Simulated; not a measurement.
# CrCoSi: one candidate of a structure search

Where does this trial cell of CrCoSi go when cell and atoms are let free?

Program: an electronic-structure code. Level of theory: DFT PBE, scalar-relativistic, plane waves, PAW. These are calculated values, not measurements.

**1. The structure to begin with**

Symmetry: Immm, No. 71, orthorhombic system. Conventional cell: a = 4.052 Å, b = 4.256 Å, c = 4.408 Å, α = 90.00°, β = 90.00°, γ = 90.00°. Around Cr (site symmetry mmm) lie 2 Co at 2.13 Å and 2 Si at 2.20 Å. Co (site symmetry mmm) is surrounded by 2 Si at 2.03 Å and 2 Cr at 2.13 Å. Si (site symmetry mmm) has 2 Co at 2.03 Å and 2 Cr at 2.20 Å as nearest neighbours.

Coordinates:

```xyz
3
Lattice="-2.0259 2.1281 2.2042 2.0259 -2.1281 2.2042 2.0259 2.1281 -2.2042" Properties=species:S:1:pos:R:3 pbc="T T T"
Cr    0.0000    2.1281    0.0000
Co    0.0000    0.0000    0.0000
Si    2.0259    0.0000    0.0000
```

The cell is invented: random cell by space group and Wyckoff sites (Immm, No. 71). Its size is a rough estimate.

**2. Probe: one point on a coarse mesh**

The input, input.yaml:

```yaml
crystal:
  lattice:
    - [-2.02592669, 2.12813263, 2.20424397]
    - [2.02592669, -2.12813263, 2.20424397]
    - [2.02592669, 2.12813263, -2.20424397]
  atoms:
    - { symbol: Cr, position: [0.5, 0.0, 0.5], spin: 3.0 }
    - { symbol: Co, position: [0.0, 0.0, 0.0], spin: 3.0 }
    - { symbol: Si, position: [0.0, 0.5, 0.5] }
basis:
  ecutwfc: 420
kpoints:
  mp_grid: { grid: [6, 6, 6] }
hamiltonian:
  xc: pbe
scf:
  occupations: { method: gaussian, width: 0.1 }
  lower_state_search: "off"
output:
  forces: true
  stress: true
  eigenvalues: true
  populations: true
magnetization:
  spin_polarized: true
```

Launch:

```bash
dft run input.yaml --threads 4 --pin off --max-ram 8192MiB --backend cpu --events-out ev --progress --plain --runs-dir out
```

Standard output, shortened:

```text
Warning: RAYON_NUM_THREADS=4 ignored (pool sized by the plan → 4); use --threads N
[...]
Pseudopotentials: kind: paw
Pseudopotential: Cr, paw, valence charge 14, recommended cutoff 420 eV (normal), Cr.paw
Pseudopotential: Co, paw, valence charge 17, recommended cutoff 420 eV (normal), Co.paw
Pseudopotential: Si, paw, valence charge 4, recommended cutoff 420 eV (normal), Si.paw
Functional definition: PBE
[...]
Crystal: 3 atoms, lattice volume = 38.014 Å³
Basis set: ecut = 420 eV, 731 PW (Γ), exchange–correlation on 50×50×50 points (8 copies of the dense FFT grid, shifted against one another)
Bands: 25, of which v1, the nominal top of the filled ones, is band 18 counted from 1 (17 counted from 0)
Symmetry: 8 space group operations
Space group: Immm (ITA 71), of the structure as read, at distance tolerance 3.4e-5 Å
Magnetic group: BNS 71.533 (UNI 631), of the structure as read, at distance tolerance 3.4e-5 Å
k-points: 46 of 216
[...]
Starting moments: Σ|m| = 6 μB on 2 of 3 sites
[...]
SCF iter   1: F=—  HF=-9141.152662 eV  |F-HF|=—  |Δ(HF+E_count)|=         —  Δρ=3.25e-1 (↑2.34e-1 ↓3.25e-1)  dr2=6.35e1  dr2_m=1.48e1  M=1.298 μB ∫|m|=1.463 μB  β_m=0.30  ethr=3.10e-3  ⟨swp⟩=5.1  Hψ=9584  notcnv=0
[...]
spin=Collinear: Kerker preconditioning applied to the charge; magnetization (m = ρ↑ − ρ↓) channel mixes plain (no charge-response kernel on spin).
[...]
spin-set hold released at iteration 3 (the charge has settled, or the pull on large starting moments outlasts its swing): the magnetisation degrees of freedom join the quasi-Newton model from the next iteration; the mixer history was flushed
[...]
SCF iter  22: F=-9136.737104 eV  HF=-9136.737104 eV  |F-HF|=9.09e-9  |Δ(HF+E_count)|=   6.22e-9  Δρ=2.71e-6 (↑2.71e-6 ↓2.55e-6)  dr2=9.92e-9  dr2_m=1.03e-10  M=1.048 μB ∫|m|=1.526 μB  ethr=2.86e-10  ⟨swp⟩=2.2  Hψ=6460  notcnv=0
[...]
SCF converged after 22 iterations
Magnetization: 1.0478 μB (18.0239 up, 16.9761 down)
Absolute magnetization: 1.5262 μB (∫|ρ↑−ρ↓|, with the PAW one-centre terms)
Spin contamination: 0.1034 ħ² per cell (⟨S²⟩ above its minimum at these occupations)
Per-site moments (μB) at R_I (Å): [(1.0597963908430053, 0.877854709875), (-0.16553484235971083, 0.835694759625), (-0.017849525451213544, 0.835694759625)]
Free energy (F): -9136.737104 eV
[...]
E sigma→0 (E₀):  -9136.730417 eV
Entropy (-TS):   -0.013375 eV (-4.458 meV/atom)
Fermi energy:    15.014056 eV
[...]
--- Forces (eV/Å), atoms counted from 1 ---
  atom   1  Cr     0.00000000     0.00000000     0.00000000
  atom   2  Co     0.00000000     0.00000000     0.00000000
  atom   3  Si     0.00000000     0.00000000     0.00000000
[...]
--- Stress (GPa, compression-positive) ---
       40.449437       0.000000       0.000000
        0.000000      24.287627       0.000000
        0.000000       0.000000      22.452193
  P = ⅓ Tr σ = 29.0631 GPa (290.631 kbar)
--- Band table (eV; the first three rows and the last of 92) ---
[... band rows left out ...]
[...]
--- Löwdin populations: 3 sites ---
  site symbol       q [e]    m [muB]
     0     Cr     13.8834     1.3120
     1     Co     16.6607    -0.1909
     2     Si      4.1712    -0.0763
  spilling = 0.008133 (of n_electrons = 35.000000)
```

Wall time 1.2 s (4 threads of AMD EPYC 9R45 (Zen 5), shared host); peak memory 0.46 GiB.

By site:

| atom | moment in the atom's sphere (μB) | Löwdin electrons |
| --- | --- | --- |
| Cr1 | 1.06 | 13.88 |
| Co2 | -0.17 | 16.66 |
| Si3 | -0.02 | 4.17 |

The Löwdin counts miss 0.28 of the 35 electrons, which the atomic orbitals do not span, so they are no charges.

From the probe: pressure 29.1 GPa, largest force 0.00 eV/Å, gap on this mesh none (metal). A guess like this is first relaxed loosely on the coarse mesh.

**3. Coarse relaxation**

input.yaml: that of step 2 with these lines changed.

```diff
@@ -25 +25,6 @@
   spin_polarized: true
+relax:
+  adjacent_minimum: "off"
+  f_tol: 0.04
+  max_steps: 70
+  cell: { stress_tol: 0.4 }
```

Launch:

```bash
dft run input.yaml --threads 4 --pin off --max-ram 8192MiB --backend cpu --events-out ev --progress --plain --runs-dir out
```

Standard output:

```text
Warning: RAYON_NUM_THREADS=4 ignored (pool sized by the plan → 4); use --threads N
Engine: dft, x86_64-unknown-linux-gnu
[... 5 set-up lines as earlier in the session ...]
  parameter kappa = 0.804
  parameter beta = 0.06672455060314922
  exchange = pbe_x(kappa = kappa, mu = beta*pi^2/3)
  correlation = pbe_c(beta = beta)
Crystal: 3 atoms, lattice volume = 38.014 Å³
Basis set: ecut = 420 eV, 731 PW (Γ), exchange–correlation on 50×50×50 points (8 copies of the dense FFT grid, shifted against one another)
Bands: 25, of which v1, the nominal top of the filled ones, is band 18 counted from 1 (17 counted from 0)
[... 2 set-up lines as earlier in the session ...]
Magnetic group: BNS 71.533 (UNI 631), of the structure as read, at distance tolerance 3.4e-5 Å
k-points: 46 of 216
Non-local potential: Cr, projectors of the file, l = 0: 3, l = 1: 2, l = 2: 3, l = 3: 1
Non-local potential: Co, projectors of the file, l = 0: 3, l = 1: 2, l = 2: 3, l = 3: 1
Non-local potential: Si, projectors of the file, l = 0: 2, l = 1: 2, l = 2: 2
PAW form: soft (Blöchl's): semilocal exchange-correlation on the pseudo side does not see the compensation charge
PAW one-centre angular grid: Cr, 590 points (default); XC on 64 Gauss nodes
PAW one-centre angular grid: Co, 590 points (default); XC on 64 Gauss nodes
PAW one-centre angular grid: Si, 110 points (default); XC on 64 Gauss nodes
Initial density: superposition of atomic densities (chi_scale 0.1, normalization cell)
Starting moments: Σ|m| = 6 μB on 2 of 3 sites
Initial wavefunctions: pseudopotential atomic-orbital guess
Functional: x = pbe(κ = 0.804, μ = 0.2195149727645171), c = pbe(β = 0.06672455060314922)
SCF iter   1: F=—  HF=-9141.152662 eV  |F-HF|=—  |Δ(HF+E_count)|=         —  Δρ=3.25e-1 (↑2.34e-1 ↓3.25e-1)  dr2=6.35e1  dr2_m=1.48e1  M=1.298 μB ∫|m|=1.463 μB  β_m=0.30  ethr=3.10e-3  ⟨swp⟩=5.1  Hψ=9584  notcnv=0
preconditioner: auto → Kerker (q_TF=auto, 2.691 Å⁻¹)  [metal: Δε(μ)=0.024 eV  Ē_g=8.801 eV  σ=0.100 eV  W_gap=0.13  n_scr=12 (ndim 8)  ℏωp=26.3 eV  f_vac=0.000  D(μ)=2.45/eV (n_scr^D=18)]
spin=Collinear: Kerker preconditioning applied to the charge; magnetization (m = ρ↑ − ρ↓) channel mixes plain (no charge-response kernel on spin).
SCF iter   2: F=—  HF=-9139.042127 eV  |F-HF|=—  |Δ(HF+E_count)|=    2.11e0  Δρ=2.45e-1 (↑2.45e-1 ↓2.07e-1)  dr2=5.88e1  dr2_m=6.80e-1  M=4.583 μB ∫|m|=4.707 μB  β_m=0.30  ethr=3.10e-3  ⟨swp⟩=3.4  Hψ=5897  notcnv=0  defer=150
SCF iter   3: F=—  HF=-9136.042402 eV  |F-HF|=—  |Δ(HF+E_count)|=    3.00e0  Δρ=1.86e-1 (↑1.23e-1 ↓1.86e-1)  dr2=6.93e0  dr2_m=7.46e0  M=2.661 μB ∫|m|=2.899 μB  β_m=0.30  ethr=3.10e-3  ⟨swp⟩=3.2  Hψ=5645  notcnv=0  defer=126
Mixer restart at iter 3: flushing history
spin-set hold released at iteration 3 (the charge has settled, or the pull on large starting moments outlasts its swing): the magnetisation degrees of freedom join the quasi-Newton model from the next iteration; the mixer history was flushed
SCF iter   4: F=—  HF=-9136.394116 eV  |F-HF|=—  |Δ(HF+E_count)|=   3.52e-1  Δρ=1.34e-1 (↑1.34e-1 ↓5.37e-2)  dr2=6.68e0  dr2_m=1.40e0  M=3.486 μB ∫|m|=3.683 μB  β_m=0.32  ethr=3.10e-3  ⟨swp⟩=2.6  Hψ=4305  notcnv=0  defer=140
SCF iter   5: F=—  HF=-9136.872132 eV  |F-HF|=—  |Δ(HF+E_count)|=   4.78e-1  Δρ=1.86e-1 (↑9.32e-2 ↓1.86e-1)  dr2=1.23e1  dr2_m=4.75e0  M=2.003 μB ∫|m|=2.277 μB  β_m=0.11  ethr=3.10e-3  ⟨swp⟩=2.7  Hψ=4926  notcnv=0  defer=140
SCF iter   6: F=—  HF=-9136.341503 eV  |F-HF|=—  |Δ(HF+E_count)|=   5.31e-1  Δρ=7.36e-2 (↑7.36e-2 ↓6.50e-2)  dr2=1.65e-1  dr2_m=1.62e0  M=2.365 μB ∫|m|=2.592 μB  β_m=0.09  ethr=3.10e-3  ⟨swp⟩=2.3  Hψ=3895  notcnv=0  defer=146
SCF iter   7: F=—  HF=-9136.558461 eV  |F-HF|=—  |Δ(HF+E_count)|=   2.17e-1  Δρ=4.81e-2 (↑4.27e-2 ↓4.81e-2)  dr2=1.32e-1  dr2_m=6.83e-1  M=1.943 μB ∫|m|=2.185 μB  β_m=0.21  ethr=4.72e-4  ⟨swp⟩=2.2  Hψ=4342  notcnv=0  defer=142
SCF iter   8: F=—  HF=-9136.870238 eV  |F-HF|=—  |Δ(HF+E_count)|=   3.12e-1  Δρ=4.54e-2 (↑4.54e-2 ↓4.46e-2)  dr2=3.17e0  dr2_m=4.58e-2  M=1.106 μB ∫|m|=1.701 μB  β_m=0.20  ethr=3.78e-4  ⟨swp⟩=2.4  Hψ=4092  notcnv=0  defer=143  recentre
SCF iter   9: F=—  HF=-9136.713382 eV  |F-HF|=—  |Δ(HF+E_count)|=   1.57e-1  Δρ=2.13e-2 (↑2.13e-2 ↓1.61e-2)  dr2=1.42e-1  dr2_m=9.04e-2  M=1.315 μB ∫|m|=1.580 μB  β_m=0.52  ethr=3.78e-4  ⟨swp⟩=2.1  Hψ=3434  notcnv=0  defer=158
SCF iter  10: F=—  HF=-9136.707069 eV  |F-HF|=—  |Δ(HF+E_count)|=   6.31e-3  Δρ=2.11e-2 (↑1.69e-2 ↓2.11e-2)  dr2=1.89e-2  dr2_m=1.20e-1  M=1.349 μB ∫|m|=1.553 μB  β_m=0.60  ethr=3.78e-4  ⟨swp⟩=2.3  Hψ=3282  notcnv=0  defer=159
SCF iter  11: F=—  HF=-9136.739719 eV  |F-HF|=—  |Δ(HF+E_count)|=   3.26e-2  Δρ=1.35e-2 (↑8.02e-3 ↓1.35e-2)  dr2=1.16e-1  dr2_m=1.33e-2  M=1.112 μB ∫|m|=1.485 μB  β_m=0.80  ethr=5.39e-5  ⟨swp⟩=2.1  Hψ=3409  notcnv=0  defer=159
SCF iter  12: F=—  HF=-9136.733403 eV  |F-HF|=—  |Δ(HF+E_count)|=   6.32e-3  Δρ=7.88e-3 (↑5.94e-3 ↓7.88e-3)  dr2=4.22e-3  dr2_m=1.58e-2  M=1.136 μB ∫|m|=1.502 μB  β_m=0.84  ethr=5.39e-5  ⟨swp⟩=1.6  Hψ=2682  notcnv=0  defer=155
SCF iter  13: F=—  HF=-9136.737436 eV  |F-HF|=—  |Δ(HF+E_count)|=   4.03e-3  Δρ=3.22e-3 (↑3.22e-3 ↓1.75e-3)  dr2=8.99e-3  dr2_m=3.05e-4  M=1.058 μB ∫|m|=1.526 μB  β_m=0.92  ethr=1.21e-5  ⟨swp⟩=2.1  Hψ=3167  notcnv=0  defer=155
SCF iter  14: F=—  HF=-9136.737195 eV  |F-HF|=—  |Δ(HF+E_count)|=   2.42e-4  Δρ=1.45e-3 (↑1.45e-3 ↓8.89e-4)  dr2=1.92e-3  dr2_m=4.15e-5  M=1.051 μB ∫|m|=1.527 μB  β_m=0.87  ethr=1.21e-5  ⟨swp⟩=1.0  Hψ=2231  notcnv=0  defer=155
SCF iter  15: F=—  HF=-9136.737119 eV  |F-HF|=—  |Δ(HF+E_count)|=   7.55e-5  Δρ=3.33e-4 (↑3.33e-4 ↓2.75e-4)  dr2=8.47e-5  dr2_m=1.41e-5  M=1.052 μB ∫|m|=1.527 μB  β_m=0.80  ethr=5.48e-6  ⟨swp⟩=1.0  Hψ=2144  notcnv=0  defer=155
SCF iter  16: F=—  HF=-9136.737105 eV  |F-HF|=—  |Δ(HF+E_count)|=   1.42e-5  Δρ=1.46e-4 (↑1.46e-4 ↓9.72e-5)  dr2=1.50e-5  dr2_m=1.76e-6  M=1.048 μB ∫|m|=1.527 μB  β_m=0.77  ethr=2.42e-7  ⟨swp⟩=2.1  Hψ=2733  notcnv=0  defer=155
SCF iter  17: F=—  HF=-9136.737104 eV  |F-HF|=—  |Δ(HF+E_count)|=   7.59e-7  Δρ=3.93e-5 (↑3.93e-5 ↓1.45e-5)  dr2=6.79e-7  dr2_m=1.14e-7  M=1.048 μB ∫|m|=1.527 μB  β_m=0.88  ethr=4.28e-8  ⟨swp⟩=1.5  Hψ=2334  notcnv=0  defer=155
SCF iter  18: F=—  HF=-9136.737104 eV  |F-HF|=—  |Δ(HF+E_count)|=   1.25e-7  Δρ=2.12e-5 (↑1.84e-5 ↓2.12e-5)  dr2=3.44e-7  dr2_m=3.77e-8  M=1.048 μB ∫|m|=1.527 μB  β_m=0.94  ethr=1.94e-9  ⟨swp⟩=1.9  Hψ=2632  notcnv=0  defer=155
SCF iter  19: F=—  HF=-9136.737104 eV  |F-HF|=—  |Δ(HF+E_count)|=   4.04e-8  Δρ=2.97e-5 (↑2.97e-5 ↓1.31e-5)  dr2=5.67e-7  dr2_m=3.66e-8  M=1.048 μB ∫|m|=1.526 μB  β_m=0.97  ethr=9.83e-10  ⟨swp⟩=2.0  Hψ=2637  notcnv=0  defer=155
SCF iter  20: F=—  HF=-9136.737104 eV  |F-HF|=—  |Δ(HF+E_count)|=   2.72e-9  Δρ=1.90e-5 (↑1.90e-5 ↓1.02e-5)  dr2=2.36e-7  dr2_m=1.07e-8  M=1.048 μB ∫|m|=1.526 μB  β_m=0.91  ethr=9.83e-10  ⟨swp⟩=1.3  Hψ=2209  notcnv=0  defer=155
SCF iter  21: F=—  HF=-9136.737104 eV  |F-HF|=—  |Δ(HF+E_count)|=   1.99e-9  Δρ=1.43e-5 (↑1.43e-5 ↓7.92e-6)  dr2=1.74e-7  dr2_m=4.75e-9  M=1.048 μB ∫|m|=1.526 μB  β_m=0.91  ethr=2.86e-10  ⟨swp⟩=8.8  Hψ=8516  notcnv=0
SCF iter  22: F=-9136.737104 eV  HF=-9136.737104 eV  |F-HF|=9.10e-9  |Δ(HF+E_count)|=   6.17e-9  Δρ=2.71e-6 (↑2.71e-6 ↓2.55e-6)  dr2=9.93e-9  dr2_m=1.02e-10  M=1.048 μB ∫|m|=1.526 μB  ethr=2.86e-10  ⟨swp⟩=2.2  Hψ=6459  notcnv=0
SCF 1 converged in 22 iterations: F = -9136.737104 eV  dr2 = 9.93e-9
relax step   1: F+E_penalty+E_count = -9136.73710445 eV  Δ(F+E_penalty+E_count) = +0.000e0 eV  max|allowed force component| = 1.643e-32 eV/Å  Δτ_max = 0.0000 Å  P = +29.063 GPa  Ω = 38.014 Å³  (22 SCF iters, dr2 threshold 1.00e-7 eV, accepted)
[... from here on, the SCF cycles and remarks between the steps are left out ...]
relax step   2: F+E_penalty+E_count = -9137.22875832 eV  Δ(F+E_penalty+E_count) = -4.917e-1 eV  max|allowed force component| = 1.007e-31 eV/Å  Δτ_max = 0.0000 Å  P = +11.175 GPa  Ω = 41.862 Å³  energy of the carried Pulay correction = -2.163e-3 eV  (17 SCF iters, dr2 threshold 3.00e-7 eV, accepted)
relax step   3: F+E_penalty+E_count = -9137.35035025 eV  Δ(F+E_penalty+E_count) = -1.216e-1 eV  max|allowed force component| = 5.834e-31 eV/Å  Δτ_max = 0.0000 Å  P = +1.865 GPa  Ω = 44.935 Å³  energy of the carried Pulay correction = -3.729e-3 eV  (15 SCF iters, dr2 threshold 3.00e-7 eV, accepted)
relax step   4: F+E_penalty+E_count = -9137.35490326 eV  Δ(F+E_penalty+E_count) = -4.553e-3 eV  max|allowed force component| = 6.140e-29 eV/Å  Δτ_max = 0.0000 Å  P = +0.115 GPa  Ω = 45.623 Å³  energy of the carried Pulay correction = -4.070e-3 eV  (12 SCF iters, dr2 threshold 3.00e-7 eV, accepted)
relax step   5: F+E_penalty+E_count = -9137.35499341 eV  Δ(F+E_penalty+E_count) = -9.015e-5 eV  max|allowed force component| = 3.287e-32 eV/Å  Δτ_max = 0.0000 Å  P = +0.029 GPa  Ω = 45.677 Å³  energy of the carried Pulay correction = -4.099e-3 eV  (8 SCF iters, dr2 threshold 3.00e-7 eV, accepted)
relax step   6: F+E_penalty+E_count = -9137.37416460 eV  Δ(F+E_penalty+E_count) = -1.917e-2 eV  max|allowed force component| = 3.287e-32 eV/Å  Δτ_max = 0.0000 Å  P = +1.020 GPa  Ω = 45.677 Å³  stress off target by 1.27e0 GPa  SCF on the basis re-selected at this cell (its energy is not comparable with the rows above)  (10 SCF iters)
relax step   7: F+E_penalty+E_count = -9137.37541557 eV  Δ(F+E_penalty+E_count) = -1.251e-3 eV  max|allowed force component| = 1.068e-31 eV/Å  Δτ_max = 0.0000 Å  P = +0.089 GPa  Ω = 46.095 Å³  energy of the carried Pulay correction = -1.891e-4 eV  (11 SCF iters, dr2 threshold 3.00e-7 eV, accepted)
relax step   8: F+E_penalty+E_count = -9137.37559715 eV  Δ(F+E_penalty+E_count) = -1.816e-4 eV  max|allowed force component| = 5.588e-31 eV/Å  Δτ_max = 0.0000 Å  P = +0.085 GPa  Ω = 46.095 Å³  stress off target by 1.03e-1 GPa  SCF on the basis re-selected at this cell (its energy is not comparable with the rows above)  (7 SCF iters)
basis re-selected at this cell: Δ(F+E_penalty+E_count) = -1.816e-4 eV, ΔP = -0.004 GPa vs the last step (what re-selecting the basis moved, of the pressure what is left beyond the Pulay correction that the steps carried, after the strain that the cell walked since its last selection, with what the two solves' SCF thresholds leave and, on support functions, any second-order correction that the steps lacked; it is no measure of the basis error at this ecutwfc). This SCF's stress stands 1.03e-1 GPa from its target on what of the cell is left free (relax.cell.stress_tol is 4.00e-1 GPa) and its largest allowed force component is 5.59e-31 eV/Å (relax.f_tol is 4.00e-2 eV/Å): within both
SCF converged after 7 iterations
Magnetization: 1.8124 μB (18.4062 up, 16.5938 down)
Absolute magnetization: 3.1171 μB (∫|ρ↑−ρ↓|, with the PAW one-centre terms)
Spin contamination: 0.4082 ħ² per cell (⟨S²⟩ above its minimum at these occupations)
Per-site moments (μB) at R_I (Å): [(2.049491668482821, 0.9319211201953059), (-0.5190612013681976, 0.8966593617352283), (-0.038857986954597315, 0.8966593617352283)]
Free energy (F): -9137.375597 eV
Harris-Foulkes:  -9137.375597 eV  (|F-HF|=1.11e-9)
Internal energy: -9137.362067 eV  (E = F + TS)
E sigma→0 (E₀):  -9137.368832 eV
Entropy (-TS):   -0.013530 eV (-4.510 meV/atom)
Fermi energy:    11.715378 eV
--- Per-component energies (eV) ---
  E_band       = -579.867879
  E_kinetic    = 840.239771
  E_local      = -5737.633824  (includes V_loc(G=0)·N_el)
  E_nonlocal   = 567.757830
  E_hartree    = 2460.599611
  E_xc         = -352.340005
  E_vxc        = -427.928279  (∫ρ·V_xc dr)
  E_paw        = -3230.197518  (= ΣΔE_a)
  E_vpaw       = -743.500914  (= ΣTr[D̂ρ^β])
  E_aug_tail   = 0.000446  (compensation charges beyond the density's cutoff)
  E_ewald      = -3685.788377
  E_smearing   = -0.013530  (= −TS)
  E_closure    = 0.000000  (closes the sum)
  Σ components = -9137.375597   (vs F -9137.375597, Δ=0.00e0)
--- Forces (eV/Å), atoms counted from 1 ---
  atom   1  Cr     0.00000000     0.00000000     0.00000000
  atom   2  Co     0.00000000     0.00000000     0.00000000
  atom   3  Si     0.00000000     0.00000000    -0.00000000
  max |Σ_I F_I| component: 6.90e-31 eV/Å
--- Stress (GPa, compression-positive) ---
        0.065079       0.000000       0.000000
        0.000000       0.087745       0.000000
        0.000000       0.000000       0.102560
  P = ⅓ Tr σ = 0.0851 GPa (0.851 kbar)
--- Band table (eV; the first three rows and the last of 92) ---
  k-point 0 ↑: bands = ["-82.7011", "-60.7904", "-46.2568", "-46.1311", "-45.7251", "-32.3174", "-32.2344", "-31.9385", "1.5505", "8.0969", "8.4291", "8.5415", "8.9955", "10.0795", "10.4528", "11.7722", "12.2181", "12.4111", "12.4440", "12.5621", "12.8200", "13.6893", "18.2453", "18.4095", "19.1982"]
  k-point 1 ↑: bands = ["-82.7009", "-60.7907", "-46.2549", "-46.1315", "-45.7252", "-32.3182", "-32.2397", "-31.9392", "1.9258", "8.1843", "8.4249", "8.6666", "9.0170", "9.9048", "10.0113", "11.4472", "11.6041", "12.0704", "12.0956", "12.9850", "13.1395", "14.0509", "16.3540", "18.2259", "18.9949"]
  k-point 2 ↑: bands = ["-82.7007", "-60.7913", "-46.2512", "-46.1324", "-45.7254", "-32.3197", "-32.2503", "-31.9406", "2.9155", "7.4030", "8.8977", "8.9615", "9.1824", "9.2839", "10.1423", "10.9787", "11.2010", "11.3323", "11.4460", "12.0635", "13.5024", "14.5167", "14.7570", "17.3945", "19.5831"]
  k-point 45 ↓: bands = ["-83.3093", "-58.4584", "-46.8490", "-46.6649", "-46.3885", "-30.0952", "-29.8557", "-29.6709", "4.0281", "8.6043", "8.9102", "9.3305", "9.3727", "9.4095", "9.8102", "10.1742", "10.2319", "11.3361", "13.2439", "13.4401", "13.5341", "14.1212", "15.1731", "17.4049", "22.3875"]
--- Relaxed structure (6 steps of the walk, 6 accepted, 2 SCFs on fresh bases) ---
  F+E_penalty+E_count = -9137.37559715 eV   max|allowed force component| = 5.588e-31 eV/Å   (the final SCF, on the basis selected at the relaxed cell)
  cell:  # Å, volume = 46.0950 Å³
    - [-2.1737196648126744, 2.2592027156249843, 2.3465791697917715]
    - [2.1737196648126744, -2.2592027156249843, 2.3465791697917715]
    - [2.1737196648126744, 2.2592027156249843, -2.3465791697917715]
  atoms:
    - { symbol: Cr, position: [0.5, 1.8202858238086692e-36, 0.5] }
    - { symbol: Co, position: [-3.6405716476173385e-36, -3.6405716476173385e-36, 0.0] }
    - { symbol: Si, position: [1.8202858238086686e-36, 0.5, 0.5] }
--- Löwdin populations: 3 sites ---
  site symbol       q [e]    m [muB]
     0     Cr     13.7136     2.5074
     1     Co     16.6407    -0.5705
     2     Si      4.3774    -0.1408
  spilling = 0.007666 (of n_electrons = 35.000000)
```

It took 6.7 s on 4 threads of AMD EPYC 9R45 (Zen 5), shared host; peak memory 0.51 GiB.

Step by step:

```csv
step,E - E(step 1) (eV/cell),largest force component (eV/Å),pressure (GPa),volume (Å³)
1,0.0000,0.0000,29.06,38.01
2,-0.4917,0.0000,11.18,41.86
3,-0.6132,0.0000,1.86,44.93
4,-0.6178,0.0000,0.11,45.62
5,-0.6179,0.0000,0.03,45.68
6,-0.6371,0.0000,1.02,45.68
7,-0.6383,0.0000,0.09,46.10
8,-0.6385,0.0000,0.09,46.10
```

Step 1 is the start. Steps 6, 8 each repeat the geometry before them on a plane-wave basis chosen anew, so the energy can jump there without any move.

Lengths and angles in the start's conventional setting:

|  | before | after | change |
| --- | --- | --- | --- |
| a (Å) | 4.052 | 4.347 | +7.3 % |
| b (Å) | 4.256 | 4.518 | +6.2 % |
| c (Å) | 4.408 | 4.693 | +6.5 % |
| volume (Å³/atom) | 12.67 | 15.37 | +21.3 % |
| shortest distance (Å) | 2.026 | 2.174 | +7.3 % |
| space group (0.01 Å) | Immm | Immm | same |

The run keeps the 8 symmetry operations of the start, so it could not have lowered the symmetry.

Per atom:

| atom | moment in the atom's sphere (μB) | Löwdin electrons |
| --- | --- | --- |
| Cr1 | 2.05 | 13.71 |
| Co2 | -0.52 | 16.64 |
| Si3 | -0.04 | 4.38 |

The Löwdin counts miss 0.27 of the 35 electrons, which the atomic orbitals do not span, so they are no charges.

(Continued in part 2 of 2.)
